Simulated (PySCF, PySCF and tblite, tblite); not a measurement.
# C₆H₁₁F: a path driven as ring inversion, and NMR exchange

Aim: the barrier and rate of ring inversion in C₆H₁₁F (`C[C@@H]1CC[C@@H](F)C1`), and what it does to NMR lines.

Computed with tblite 0.8.0 (tight binding) and PySCF 2.14.0 (DFT, with response routines of our own); each step states its level. Atoms count from 0 throughout.

## (1) The molecule as given

18 atoms, charge 0, multiplicity 1; geometry from: force field or distance geometry start.

Bonds of the start (Å): C0–C1 1.53, C0–H7 1.10, C0–H8 1.09, C0–H9 1.09, C1–C2 1.52, C1–C6 1.53, C1–H10 1.09, C2–C3 1.54, C2–H11 1.09, C2–H12 1.09, C3–C4 1.53, C3–H13 1.09, C3–H14 1.09, C4–C6 1.51, C4–F5 1.37, C4–H15 1.10, C6–H16 1.10, C6–H17 1.10.

## (2) GFN2-xTB relaxation, start minimum

What the job is given:

```
{"job": {"xc": "GFN2-xTB", "basis": "xTB", "kind": "relax"}, "charge": 0, "multiplicity": 1}
C      1.993400    -0.078300     0.773000
C      0.773500    -0.170600    -0.154000
C      0.070400     1.160400    -0.346700
C     -1.432600     0.843900    -0.467900
C     -1.525800    -0.682100    -0.403100
F     -1.405100    -1.165800    -1.679100
C     -0.308600    -1.100900     0.389200
H      1.709600     0.295200     1.771400
H      2.734600     0.608500     0.360400
H      2.453700    -1.056200     0.901600
H      1.109000    -0.549400    -1.123900
H      0.225000     1.847800     0.489300
H      0.419500     1.664000    -1.245200
H     -1.956900     1.276600     0.390300
H     -1.865400     1.250200    -1.378200
H     -2.471900    -1.041900     0.014600
H     -0.477400    -0.934700     1.466500
H     -0.053800    -2.160400     0.230000
```

Started as:

```console
$ OMP_NUM_THREADS=1 python ens_run.py task.json out
```

One launch serves the whole session.

Log:

```text
step      E/eV     max force
  0    -631.50930    0.972
  1    -631.54067    0.303
  2    -631.54819    0.225
  3    -631.55407    0.167
  4    -631.55774    0.137
  5    -631.55947    0.080
  6    -631.56029    0.069
  7    -631.56096    0.069
  8    -631.56150    0.061
  9    -631.56184    0.041
 10    -631.56206    0.045
 11    -631.56227    0.045
 12    -631.56253    0.045
 13    -631.56287    0.045
 14    -631.56322    0.043
 15    -631.56354    0.044
 16    -631.56382    0.041
 17    -631.56411    0.039
 18    -631.56442    0.038
 19    -631.56473    0.049
 20    -631.56504    0.051
 21    -631.56541    0.053
 22    -631.56591    0.063
 23    -631.56648    0.065
 24    -631.56703    0.059
 25    -631.56750    0.048
 26    -631.56801    0.048
 27    -631.56862    0.069
 28    -631.56923    0.075
 29    -631.56974    0.067
 30    -631.57016    0.048
 31    -631.57061    0.064
 32    -631.57114    0.072
 33    -631.57174    0.053
 34    -631.57231    0.045
 35    -631.57284    0.053
 36    -631.57355    0.064
 37    -631.57463    0.105
 38    -631.56559    0.469
 39    -631.57619    0.082
 40    -631.57703    0.074
 41    -631.57913    0.165
 42    -631.57985    0.106
 43    -631.58232    0.064
 44    -631.58490    0.120
 45    -631.58602    0.091
 46    -631.58705    0.085
 47    -631.58906    0.117
 48    -631.59015    0.085
 49    -631.59100    0.074
 50    -631.59226    0.070
 51    -631.59287    0.051
 52    -631.59372    0.043
 53    -631.59409    0.037
 54    -631.59438    0.032
 55    -631.59461    0.028
 56    -631.59479    0.028
 57    -631.59492    0.023
 58    -631.59502    0.018
 59    -631.59511    0.016
 60    -631.59518    0.016
 61    -631.59524    0.017
 62    -631.59528    0.015
 63    -631.59532    0.016
 64    -631.59536    0.014
 65    -631.59540    0.013
 66    -631.59543    0.015
 67    -631.59547    0.015
 68    -631.59553    0.016
 69    -631.59559    0.020
 70    -631.59565    0.018
 71    -631.59571    0.016
 72    -631.59576    0.019
 73    -631.59580    0.018
 74    -631.59585    0.017
 75    -631.59589    0.017
 76    -631.59593    0.017
 77    -631.59597    0.011
 78    -631.59600    0.012
 79    -631.59603    0.012
 80    -631.59607    0.016
 81    -631.59611    0.018
 82    -631.59617    0.019
 83    -631.59623    0.019
 84    -631.59629    0.019
 85    -631.59636    0.019
 86    -631.59643    0.017
 87    -631.59648    0.015
 88    -631.59651    0.011
 89    -631.59653    0.010
 90    -631.59655    0.008
 91    -631.59656    0.007
 92    -631.59656    0.006
 93    -631.59657    0.005
 94    -631.59657    0.005
 95    -631.59658    0.004
 96    -631.59658    0.002
```

Gain 0.087 eV; displacement 0.37 Å root mean square.

## (3) Relaxed scan, ring torsion 0 driven

What the job is given:

```
{"job": {"xc": "GFN2-xTB", "basis": "xTB", "coordinate": [["t", [6, 1, 2, 3], 1.0]], "kind": "drive"}, "charge": 0, "multiplicity": 1}
C      2.047166    -0.086874     0.708648
C      0.788685    -0.119079    -0.144134
C      0.019765     1.204561    -0.156099
C     -1.369318     0.827141    -0.676184
C     -1.578973    -0.640624    -0.272114
F     -1.849483    -1.398768    -1.399681
C     -0.267367    -1.104866     0.364745
H      1.804468     0.168239     1.738406
H      2.745334     0.654359     0.326716
H      2.538001    -1.057296     0.701268
H      1.054665    -0.384745    -1.171905
H     -0.051824     1.590288     0.862699
H      0.498972     1.960915    -0.775249
H     -2.150037     1.474344    -0.280498
H     -1.398845     0.884007    -1.764762
H     -2.444011    -0.790864     0.382377
H     -0.344591    -1.037605     1.450642
H     -0.051366    -2.136815     0.093468
```

Log:

```text
point  coordinate     E/eV
  0    -27.300     -631.56234
  1    -13.500     -631.55629
  2      0.000     -631.54779
  3     13.500     -631.55265
  4     26.900     -631.56775
  5     40.100     -631.57495
```

The highest point is number 2, 0.3 kcal/mol above the first.

## (4) Nudged elastic band, leg 1

Changed since step 3:

```diff
@@ -1,2 +1,2 @@
-{"job": {"xc": "GFN2-xTB", "basis": "xTB", "coordinate": [["t", [6, 1, 2, 3], 1.0]], "kind": "drive"}, "charge": 0, "multiplicity": 1}
+{"job": {"xc": "GFN2-xTB", "basis": "xTB", "kind": "neb"}, "charge": 0, "multiplicity": 1}
 C      2.047166    -0.086874     0.708648
```

Log:

```text
image   E - E0 / eV
  0       0.0000
  1       0.0455
  2       0.0402
  3       0.0490
  4       0.0374
  5       0.0297
  6       0.0201
```

The highest point is number 3, 1.1 kcal/mol above the first.

## (5) Saddle search, leg 1

What the job is given:

```
{"job": {"xc": "GFN2-xTB", "basis": "xTB", "kind": "saddle"}, "charge": 0, "multiplicity": 1}
C      1.855643     0.020261     0.942533
C      0.851272    -0.197448    -0.181954
C      0.116432     1.104184    -0.576718
C     -1.368455     0.872374    -0.280821
C     -1.532936    -0.638268    -0.386212
F     -1.609284    -1.012473    -1.716854
C     -0.252726    -1.189588     0.227238
H      1.354455     0.420862     1.821157
H      2.628528     0.721363     0.635503
H      2.334001    -0.918061     1.215829
H      1.379147    -0.588656    -1.055113
H      0.503939     1.961636    -0.028506
H      0.247693     1.297388    -1.640752
H     -1.625751     1.176505     0.734075
H     -2.016525     1.399377    -0.978840
H     -2.449325    -1.017839     0.077966
H     -0.360798    -1.209547     1.312129
H     -0.055311    -2.202071    -0.120659
```

Log:

```text
step      E/eV     max force
  0    -631.54760   0.0320
  1    -631.54808   0.0624
  2    -631.54854   0.0135
  3    -631.54827   0.0241
  4    -631.54828   0.0090
  5    -631.54829   0.0014
lowest wavenumbers (cm-1): -52.3 123.8 243.2 305.3 355.0 384.3
```

Point group C1; 1 imaginary mode, 52i cm⁻¹, carried by C0, C2, F5, C6. Steps downhill from it reached both ends.

## (6) Shieldings, start: PBE/pcSseg-1 in benzene

What the job is given:

```
{"job": {"kind": "nmr", "xc": "PBE", "basis": "pcSseg-1", "solvent": "benzene", "pop": false}, "charge": 0, "multiplicity": 1}
C      2.047166    -0.086874     0.708648
C      0.788685    -0.119079    -0.144134
C      0.019765     1.204561    -0.156099
C     -1.369318     0.827141    -0.676184
C     -1.578973    -0.640624    -0.272114
F     -1.849483    -1.398768    -1.399681
C     -0.267367    -1.104866     0.364745
H      1.804468     0.168239     1.738406
H      2.745334     0.654359     0.326716
H      2.538001    -1.057296     0.701268
H      1.054665    -0.384745    -1.171905
H     -0.051824     1.590288     0.862699
H      0.498972     1.960915    -0.775249
H     -2.150037     1.474344    -0.280498
H     -1.398845     0.884007    -1.764762
H     -2.444011    -0.790864     0.382377
H     -0.344591    -1.037605     1.450642
H     -0.051366    -2.136815     0.093468
```

Log:

```text
coarse grid: 14424 points
cycle   1  E = -334.4642264966  dE =  5.305e-01  |g| = 7.068e-01  |ddm| = 3.670e+00
cycle   2  E = -334.3025653546  dE =  1.617e-01  |g| = 1.124e+00  |ddm| = 1.610e+00
cycle   3  E = -334.5791257080  dE = -2.766e-01  |g| = 9.153e-02  |ddm| = 1.047e+00
cycle   4  E = -334.5804796147  dE = -1.354e-03  |g| = 4.365e-02  |ddm| = 9.705e-02
cycle   5  E = -334.5808522646  dE = -3.726e-04  |g| = 8.351e-03  |ddm| = 3.546e-02
cycle   6  E = -334.5808619768  dE = -9.712e-06  |g| = 4.545e-03  |ddm| = 1.072e-02
cycle   7  E = -334.5808661933  dE = -4.216e-06  |g| = 4.484e-04  |ddm| = 3.857e-03
final grid: 137944 points
cycle   8  E = -334.6493869661  dE = -6.949e-05  |g| = 1.582e-02  |ddm| = 4.932e-02
cycle   9  E = -334.6492704631  dE =  1.165e-04  |g| = 2.791e-02  |ddm| = 3.602e-02
cycle  10  E = -334.6494469735  dE = -1.765e-04  |g| = 2.713e-03  |ddm| = 2.349e-02
cycle  11  E = -334.6494481973  dE = -1.224e-06  |g| = 5.307e-04  |ddm| = 2.369e-03
cycle  12  E = -334.6494482442  dE = -4.682e-08  |g| = 1.097e-04  |ddm| = 4.810e-04
cycle  13  E = -334.6494482466  dE = -2.430e-09  |g| = 4.143e-05  |ddm| = 1.234e-04
cycle  14  E = -334.6494482470  dE = -3.821e-10  |g| = 6.349e-06  |ddm| = 3.756e-05
converged SCF energy = -334.6494482470

GIAO shielding tensors (ppm)
atom      isotropic    diamagn.    paramagn.     s11        s22        s33       span
  0 C      160.914     245.007     -84.092    141.757    156.348    184.638     42.881
  1 C      142.850     247.556    -104.706    120.288    149.507    158.754     38.466
  2 C      142.525     248.555    -106.030    112.385    144.969    170.222     57.837
  3 C      142.259     249.109    -106.850    112.938    145.351    168.489     55.551
  4 C       79.091     244.614    -165.522     40.744     71.793    124.737     83.993
  5 F      341.746     472.977    -131.231    274.025    346.351    404.863    130.838
  6 C      132.842     249.082    -116.240    109.596    130.712    158.219     48.622
  7 H       31.133      30.044       1.090     27.659     29.286     36.455      8.796
  8 H       30.252      28.866       1.386     25.707     27.902     37.148     11.441
  9 H       30.228      28.843       1.384     25.661     27.857     37.164     11.503
 10 H       29.415      32.577      -3.161     26.063     28.409     33.774      7.711
 11 H       30.662      32.042      -1.379     26.147     30.187     35.653      9.506
 12 H       29.610      30.926      -1.315     25.318     27.895     35.618     10.300
 13 H       29.158      29.429      -0.271     24.981     27.524     34.971      9.990
 14 H       29.618      30.127      -0.509     25.512     28.327     35.015      9.503
 15 H       26.043      29.547      -3.504     22.869     26.131     29.130      6.261
 16 H       30.325      31.928      -1.604     26.237     29.982     34.755      8.518
 17 H       29.452      30.778      -1.326     25.858     27.908     34.590      8.732
```

Wall time 18 s (1 thread of Arm Neoverse V1, shared host); peak memory 0.71 GiB.

This run: HOMO -7.14 eV, LUMO 0.69 eV; dipole 1.86 D.

(Continued in part 2 of 2.)
